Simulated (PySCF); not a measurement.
# CH7N3OSi2: a tour of settings, part 2 of 2

PySCF 2.14.0. Atoms count from 0. Earlier steps stand in the parts before.

## 4. J couplings: PBE0/Sadlej pVTZ

The job: settings as JSON, then the geometry in Å.

```
{"job": {"kind": "j", "xc": "PBE0", "basis": "Sadlej pVTZ", "scf": {"damp": 0.2}}, "charge": 0, "multiplicity": 1}
N      1.881898    -0.538916     0.981670
Si     0.768538    -0.674042    -0.313740
N      0.680501     0.718644    -1.370291
Si    -0.863346     1.319294    -0.866195
N     -0.806045    -0.064051     0.215529
C     -1.529406    -0.527253     1.224795
O     -1.218559    -1.475977     1.912211
H      2.826552    -0.864768     0.857536
H      1.526968    -0.837923     1.877996
H      0.656175    -1.925670    -1.050502
H      1.327705     1.067452    -2.052363
H     -1.928254     1.178237    -1.852690
H     -0.855458     2.586464    -0.145468
H     -2.467947     0.038037     1.399419
```

Level: PBE0/Sadlej pVTZ indirect spin-spin coupling, non-relativistic, gas phase.

The program printed:

```text
damping 0.20 in the first 6 cycles
final grid: 116848 points
cycle   1  E = -860.2164106858  dE =  1.222e+00  |g| = 9.763e-01  |ddm| = 1.175e+01
cycle   2  E = -860.0816907523  dE =  1.347e-01  |g| = 1.281e+00  |ddm| = 2.838e+00
cycle   3  E = -859.9678623508  dE =  1.138e-01  |g| = 1.503e+00  |ddm| = 3.001e+00
cycle   4  E = -859.0339223916  dE =  9.339e-01  |g| = 2.476e+00  |ddm| = 4.028e+00
cycle   5  E = -858.6422048949  dE =  3.917e-01  |g| = 2.863e+00  |ddm| = 5.826e+00
cycle   6  E = -847.4394489135  dE =  1.120e+01  |g| = 4.864e+00  |ddm| = 1.149e+01
cycle   7  E = -761.0811337976  dE =  8.636e+01  |g| = 1.617e+01  |ddm| = 6.798e+01
cycle   8  E = -827.9038374444  dE = -6.682e+01  |g| = 9.390e+00  |ddm| = 5.828e+01
cycle   9  E = -852.8211201289  dE = -2.492e+01  |g| = 4.937e+00  |ddm| = 1.483e+01
cycle  10  E = -859.0254396384  dE = -6.204e+00  |g| = 2.456e+00  |ddm| = 7.559e+00
cycle  11  E = -859.6790910465  dE = -6.537e-01  |g| = 1.552e+00  |ddm| = 3.835e+00
cycle  12  E = -860.2762540069  dE = -5.972e-01  |g| = 7.491e-01  |ddm| = 3.299e+00
cycle  13  E = -860.3882292272  dE = -1.120e-01  |g| = 3.295e-01  |ddm| = 1.882e+00
cycle  14  E = -860.4116636407  dE = -2.343e-02  |g| = 1.211e-01  |ddm| = 8.183e-01
cycle  15  E = -860.4145462369  dE = -2.883e-03  |g| = 4.549e-02  |ddm| = 2.324e-01
cycle  16  E = -860.4149198715  dE = -3.736e-04  |g| = 1.111e-02  |ddm| = 8.079e-02
cycle  17  E = -860.4149455108  dE = -2.564e-05  |g| = 2.551e-03  |ddm| = 2.593e-02
cycle  18  E = -860.4149468745  dE = -1.364e-06  |g| = 9.048e-04  |ddm| = 7.675e-03
cycle  19  E = -860.4149470817  dE = -2.072e-07  |g| = 1.774e-04  |ddm| = 3.477e-03
cycle  20  E = -860.4149470887  dE = -7.008e-09  |g| = 7.387e-05  |ddm| = 6.233e-04
cycle  21  E = -860.4149470897  dE = -1.009e-09  |g| = 3.473e-05  |ddm| = 1.771e-04
cycle  22  E = -860.4149470900  dE = -2.713e-10  |g| = 7.487e-06  |ddm| = 8.843e-05
converged SCF energy = -860.4149470900

Indirect spin-spin couplings (Hz)
  i      j    bonds     total        FC       PSO       DSO        SD
  0 N    1 Si   1     15.018    17.549    -2.778     0.049     0.198
  0 N    2 N    2      2.418     2.367     0.009    -0.004     0.046
  0 N    3 Si   3     -0.206    -0.193     0.011    -0.018    -0.007
  0 N    4 N    2      0.628     0.634    -0.022     0.003     0.014
  0 N    5 C    3      0.201     0.187     0.006     0.003     0.005
  0 N    7 H    1    -63.762   -60.239    -2.840    -0.341    -0.342
  0 N    8 H    1    -65.190   -62.009    -2.526    -0.364    -0.292
  0 N    9 H    2     -5.554    -5.791     0.052     0.170     0.016
  0 N   10 H    3      0.722     0.714    -0.071     0.095    -0.016
  0 N   11 H    4     -1.465    -1.567    -0.061     0.161     0.002
  0 N   12 H    4      0.277     0.260    -0.020     0.038    -0.001
  0 N   13 H    4     -0.340    -0.380    -0.081     0.116     0.005
  1 Si   2 N    1     13.828    15.433    -1.831     0.063     0.163
  1 Si   3 Si   2     -2.474    -2.645    -0.096     0.003     0.263
  1 Si   4 N    1      9.554    10.131    -1.175     0.078     0.519
  1 Si   5 C    2      1.903     2.001    -0.056     0.001    -0.043
  1 Si   6 O    3      1.679     1.303     0.300     0.007     0.069
  1 Si   7 H    2     -2.029    -2.910     0.690     0.261    -0.069
  1 Si   8 H    2      0.430    -0.319     0.600     0.178    -0.029
  1 Si   9 H    1   -249.389  -250.864     1.856    -0.498     0.118
  1 Si  10 H    2     -3.319    -3.554     0.136     0.327    -0.228
  1 Si  11 H    3     -2.786    -3.033    -0.031     0.236     0.043
  1 Si  12 H    3     -0.911    -1.163    -0.053     0.254     0.051
  1 Si  13 H    3     -9.490    -9.396    -0.337     0.310    -0.068
  2 N    3 Si   1     14.254    16.086    -2.034     0.055     0.147
  2 N    4 N    2      7.079     7.151    -0.078     0.016    -0.010
  2 N    5 C    3     -5.000    -4.852    -0.132     0.034    -0.050
  2 N    7 H    3      0.374     0.370    -0.067     0.093    -0.021
  2 N    8 H    3     -1.956    -2.044    -0.088     0.183    -0.007
  2 N    9 H    2     -7.232    -7.389     0.077     0.072     0.007
  2 N   10 H    1    -74.375   -70.971    -2.417    -0.473    -0.515
  2 N   11 H    2     -3.528    -3.633    -0.009     0.104     0.010
  2 N   12 H    2     -3.097    -3.202    -0.014     0.111     0.008
  3 Si   4 N    1      9.159     9.787    -1.112     0.070     0.414
  3 Si   5 C    2     -3.772    -3.694     0.003     0.015    -0.097
  3 Si   6 O    3      1.310     0.424     0.617    -0.038     0.307
  3 Si   7 H    4      0.282     0.157    -0.210     0.308     0.027
  3 Si   9 H    3     -1.758    -1.995    -0.059     0.251     0.045
  3 Si  10 H    2     -5.940    -6.185     0.152     0.388    -0.294
  3 Si  11 H    1   -214.102  -215.389     1.500    -0.372     0.159
  3 Si  12 H    1   -213.708  -214.978     1.509    -0.373     0.134
  3 Si  13 H    3     -1.652    -1.610     0.019    -0.042    -0.020
  4 N    5 C    1    -11.754   -15.018     3.419    -0.155     0.001
  4 N    6 O    2     -0.720     1.070    -2.445    -0.008     0.663
  4 N    7 H    3     -1.616    -1.702    -0.091     0.192    -0.016
  4 N    8 H    3     -0.135    -0.126     0.048    -0.073     0.017
  4 N    9 H    2     -2.911    -2.967     0.029     0.028    -0.001
  4 N   10 H    3     -9.360    -9.438    -0.163     0.240     0.001
  4 N   11 H    2     -2.735    -2.790     0.022     0.030     0.002
  4 N   12 H    2     -2.280    -2.342     0.020     0.038     0.005
  4 N   13 H    2    -14.931   -15.331     0.444     0.002    -0.046
  5 C    6 O    1     31.101    18.008    13.196    -0.103         -
  5 C    7 H    4     -0.400    -0.230     0.218    -0.388         -
  5 C    9 H    3     -0.417    -0.253    -0.020    -0.144         -
  5 C   10 H    4      4.365     4.567     0.302    -0.503         -
  5 C   11 H    3     -0.478    -0.365    -0.018    -0.094         -
  5 C   12 H    3     -0.264    -0.187    -0.036    -0.041         -
  5 C   13 H    1    166.546   166.106    -0.916     1.356         -
  6 O    8 H    5     -0.158    -0.021     0.112    -0.248         -
  6 O   10 H    5      0.236     0.091    -0.081     0.226         -
  6 O   13 H    2     -6.897    -9.000     1.765     0.339         -
  7 H    8 H    2    -11.178   -11.304     4.550    -4.423         -
  7 H    9 H    3     -1.615    -1.115     0.385    -0.885         -
  7 H   10 H    4     -0.218    -0.014     0.418    -0.623         -
  7 H   11 H    5     -0.644     0.115     0.775    -1.533         -
  7 H   12 H    5     -0.433    -0.016     0.652    -1.069         -
  8 H    9 H    3     -1.692    -0.784     0.694    -1.601         -
  8 H   10 H    4     -1.035    -0.278     1.276    -2.033         -
  8 H   11 H    5     -0.694     0.057     0.692    -1.443         -
  8 H   12 H    5     -0.263    -0.050     0.298    -0.512         -
  9 H   10 H    3     -1.517    -0.962     0.701    -1.256         -
  9 H   11 H    4     -0.572    -0.266     0.222    -0.529         -
  9 H   12 H    4      1.777     2.990     0.753    -1.966         -
  9 H   13 H    4     -0.259     0.267     0.879    -1.406         -
 10 H   11 H    3     -1.521    -0.898     0.795    -1.418         -
 10 H   12 H    3     -1.534    -0.910     0.769    -1.394         -
 11 H   12 H    2     32.898    34.638     0.575    -2.315         -
```

Wall time 1.7 min (1 thread of Arm Neoverse V2, shared host); peak memory 0.99 GiB.

The basis is not made for couplings: without tight functions at the nuclei these values are rough.

A choice of the couplings up to four bonds, sorted by the number of bonds, with means over like pairs; isotopes 13C, 1H, 15N, 17O, 29Si:

```tsv
pair	bonds	J (Hz)	Fermi contact (Hz)	dihedral (°)
Si1–H9	1	-249.4	-250.9	–
Si3–H11	1	-214.1	-215.4	–
Si3–H12	1	-213.7	-215.0	–
C5–H13	1	166.5	166.1	–
N2–H10	1	-74.4	-71.0	–
N0–H7	1	-64.5	-61.1	–
C5–O6	1	31.1	18.0	–
N0–Si1	1	15.0	17.5	–
N2–Si3	1	14.3	16.1	–
H11–H12	2	32.9	34.6	–
N4–H13	2	-14.9	-15.3	–
H7–H8	2	-11.2	-11.3	–
N2–H9	2	-7.2	-7.4	–
N2–N4	2	7.1	7.2	–
O6–H13	2	-6.9	-9.0	–
Si3–H10	2	-5.9	-6.2	–
N0–H9	2	-5.6	-5.8	–
Si3–C5	2	-3.8	-3.7	–
Si1–H13	3	-9.5	-9.4	178
N4–H10	3	-9.4	-9.4	–
N2–C5	3	-5.0	-4.9	–
Si1–H11	3	-2.8	-3.0	–
Si3–H9	3	-1.8	-2.0	–
Si1–O6	3	1.7	1.3	-2
H7–H9	3	-1.7	-0.9	–
Si3–H13	3	-1.7	-1.6	7
H10–H12	3	-1.5	-0.9	-68
C5–H10	4	4.4	4.6	–
H9–H12	4	1.8	3.0	–
N0–H11	4	-1.5	-1.6	–
```

The spin-dipole term was solved for some atoms only; pairs without it lack that part.

The response was solved for the nuclei of C, H, N, Si alone, so couplings that need other nuclei can be missing.

Quadrupole couplings from the field gradients of the same density:

```tsv
atom	isotope	eQq/h (MHz)	η
O6	17O	9.211	0.03
N0	14N	-4.021	0.37
N2	14N	-3.527	0.35
N4	14N	-1.944	0.74
```

Joined with the shifts from before (PBE0/pcSseg-1, scaled to CDCl3 for protons on carbon, raw for the others), the couplings predict the line list below for 300 MHz.

1H NMR δ 7.87 (s, 1H), 5.93 (d, J = 1.8 Hz, 1H), 5.78 (m, 1H), 5.71 (m, 1H), 1.51 (br s, 2H), 0.69 (br s, 1H).

## 5. NMR shieldings: PBE/pcSseg-1

The job: settings as JSON, then the geometry in Å.

```
{"job": {"kind": "nmr", "xc": "PBE", "basis": "pcSseg-1", "pop": true, "gauge": [0, 0, 0], "scf": {"max_cycle": 64}}, "charge": 0, "multiplicity": 1}
N      1.693708    -0.485024     0.883503
Si     0.691684    -0.606638    -0.282366
N      0.612451     0.646780    -1.233262
Si    -0.777011     1.187365    -0.779576
N     -0.725440    -0.057646     0.193976
C     -1.376465    -0.474528     1.102316
O     -1.096703    -1.328379     1.720990
H      2.543897    -0.778291     0.771782
H      1.374271    -0.754131     1.690196
H      0.590558    -1.733103    -0.945452
H      1.194934     0.960707    -1.847127
H     -1.735429     1.060413    -1.667421
H     -0.769912     2.327818    -0.130921
H     -2.221152     0.034233     1.259477
```

Method: common gauge origin PBE/pcSseg-1 NMR shielding, non-relativistic, gas phase.

The program printed:

```text
final grid: 116848 points
cycle   1  E = -859.6022050990  dE =  3.012e+00  |g| = 1.326e+00  |ddm| = 3.850e+00
cycle   2  E = -858.3245633133  dE =  1.278e+00  |g| = 2.669e+00  |ddm| = 4.933e+00
cycle   3  E = -859.8374161041  dE = -1.513e+00  |g| = 6.834e-01  |ddm| = 4.393e+00
cycle   4  E = -859.9299255653  dE = -9.251e-02  |g| = 1.859e-01  |ddm| = 6.841e-01
cycle   5  E = -859.9358305222  dE = -5.905e-03  |g| = 7.344e-02  |ddm| = 2.893e-01
cycle   6  E = -859.9368989036  dE = -1.068e-03  |g| = 2.560e-02  |ddm| = 9.292e-02
cycle   7  E = -859.9370290724  dE = -1.302e-04  |g| = 6.209e-03  |ddm| = 2.980e-02
cycle   8  E = -859.9370372896  dE = -8.217e-06  |g| = 1.227e-03  |ddm| = 8.111e-03
cycle   9  E = -859.9370375871  dE = -2.975e-07  |g| = 2.750e-04  |ddm| = 1.510e-03
cycle  10  E = -859.9370376007  dE = -1.361e-08  |g| = 1.211e-04  |ddm| = 4.293e-04
cycle  11  E = -859.9370376035  dE = -2.766e-09  |g| = 4.684e-05  |ddm| = 1.446e-04
cycle  12  E = -859.9370376039  dE = -4.254e-10  |g| = 9.545e-06  |ddm| = 4.699e-05
converged SCF energy = -859.9370376039

GIAO shielding tensors (ppm)
atom      isotropic    diamagn.    paramagn.     s11        s22        s33       span
  0 N      251.607     423.508    -171.901    213.946    249.305    291.570     77.624
  1 Si     406.445    1078.329    -671.884    374.716    399.248    445.371     70.655
  2 N      288.745     481.302    -192.557    192.446    326.135    347.653    155.207
  3 Si     391.194     986.678    -595.483    371.081    394.061    408.440     37.359
  4 N      265.574     629.894    -364.320    143.104    316.028    337.589    194.485
  5 C       92.056     435.840    -343.784     32.801     64.993    178.375    145.574
  6 O      -44.031     416.382    -460.413   -242.082   -157.229    267.217    509.298
  7 H       15.761     -76.703      92.465    -12.008     -3.411     62.702     74.709
  8 H       42.658      59.555     -16.896     20.438     33.417     74.119     53.681
  9 H       24.250      56.090     -31.840     -0.323      6.615     66.459     66.782
 10 H       29.725     -39.246      68.971    -10.833     20.020     79.988     90.821
 11 H       -1.476      -8.726       7.250    -40.763    -27.343     63.677    104.440
 12 H       13.735      25.933     -12.198    -26.823     -5.020     73.047     99.871
 13 H       34.242      11.505      22.737      1.418     35.244     66.062     64.644
```

It took 22 s on 1 thread of Arm Neoverse V2, shared host; peak memory 0.61 GiB.

The run ended normally, but its values are not to be used for the molecule: all coordinates were scaled by 0.9; a common gauge origin replaces GIAOs, so the shieldings depend on where the origin lies. Its HOMO lies at -5.55 eV, against -7.31 eV in step 2 (PBE0/pcSseg-1), a different level, so the two don't compare directly.

## 6. Shielding tensors: CAM-B3LYP/pcSseg-1

The job: settings as JSON, then the geometry in Å.

```
{"job": {"kind": "nmr", "xc": "CAM-B3LYP", "basis": "pcSseg-1", "pop": false, "scf": {"max_cycle": 72}}, "charge": 0, "multiplicity": 3}
N      1.881898    -0.538916     0.981670
Si     0.768538    -0.674042    -0.313740
N      0.680501     0.718644    -1.370291
Si    -0.863346     1.319294    -0.866195
N     -0.806045    -0.064051     0.215529
C     -1.529406    -0.527253     1.224795
O     -1.218559    -1.475977     1.912211
H      2.826552    -0.864768     0.857536
H      1.526968    -0.837923     1.877996
H      0.656175    -1.925670    -1.050502
H      1.327705     1.067452    -2.052363
H     -1.928254     1.178237    -1.852690
H     -0.855458     2.586464    -0.145468
H     -2.467947     0.038037     1.399419
```

Level: CAM-B3LYP/pcSseg-1.

The program printed:

```text
NotImplementedError: this response code serves closed shells only; the SCF ended at -860.57009367 Eh with <S^2> = 2.0053
```

Run time: 46 s. Hardware: 1 thread of Arm Neoverse V2, shared host; peak memory 0.78 GiB.

Why it failed: The input makes an open shell, and this response code serves closed shells alone. The remedy is to restore the closed-shell charge and spin, or use an unrestricted response code.

## 7. Results

What follows sums up all 2 parts.

| quantity | value |
| --- | --- |
| 13C shifts against TMS (PBE0/pcSseg-1) | 167.5 ppm |
| 1H shifts against TMS (PBE0/pcSseg-1, means over atoms taken as alike) | 8.23, 5.93, 5.78, 5.71, 1.51, 0.69 ppm |
| 15N shifts against NH3 (PBE0/pcSseg-1) | 139.7, 36.1, 34.9 ppm |
| 29Si shifts against TMS (PBE0/pcSseg-1) | -23.6, -27.7 ppm |
| 17O shifts against H2O (PBE0/pcSseg-1) | 457.1 ppm |
| lowest singlet (PBE0/def2-SVPD) | 5.47 eV (227 nm), f = 0.001 |
| brightest single state of those computed | state 6, 6.69 eV, f = 0.049 |
| lowest triplet | 4.96 eV |
| largest coupling of the table (PBE0/Sadlej pVTZ) | 1J(Si,H) Si1–H9, -249.4 Hz |
| property runs in this session | 5, of which 1 failed and 1 gave unsound results |

What this shows: Single values in the summary come from the first run of each kind that ended normally (PBE0/pcSseg-1; PBE0/def2-SVPD; PBE0/Sadlej pVTZ), which need not be the best level. At PBE0/pcSseg-1: The widest tensor belongs to O6: span 678 ppm, with a paramagnetic part of -523 ppm. The first singlet state (HOMO→LUMO+1 0.57, HOMO→LUMO+2 0.16) lies at 5.47 eV and is weak; of the 6 states computed, the strongest absorption comes from state 6 at 6.69 eV (the last computed, so partners may be missing). The lowest triplet lies 0.50 eV below the lowest singlet (triplets in Tamm-Dancoff, singlets in full TDDFT). Of the pairs tabulated at PBE0/Sadlej pVTZ, Si1–H9 couples most strongly (-249.4 Hz; Fermi contact -250.9 Hz). Couplings across rotatable bonds belong to this one conformer; where others are populated, the observed values are averages. Couplings from bases without tight functions are rough.
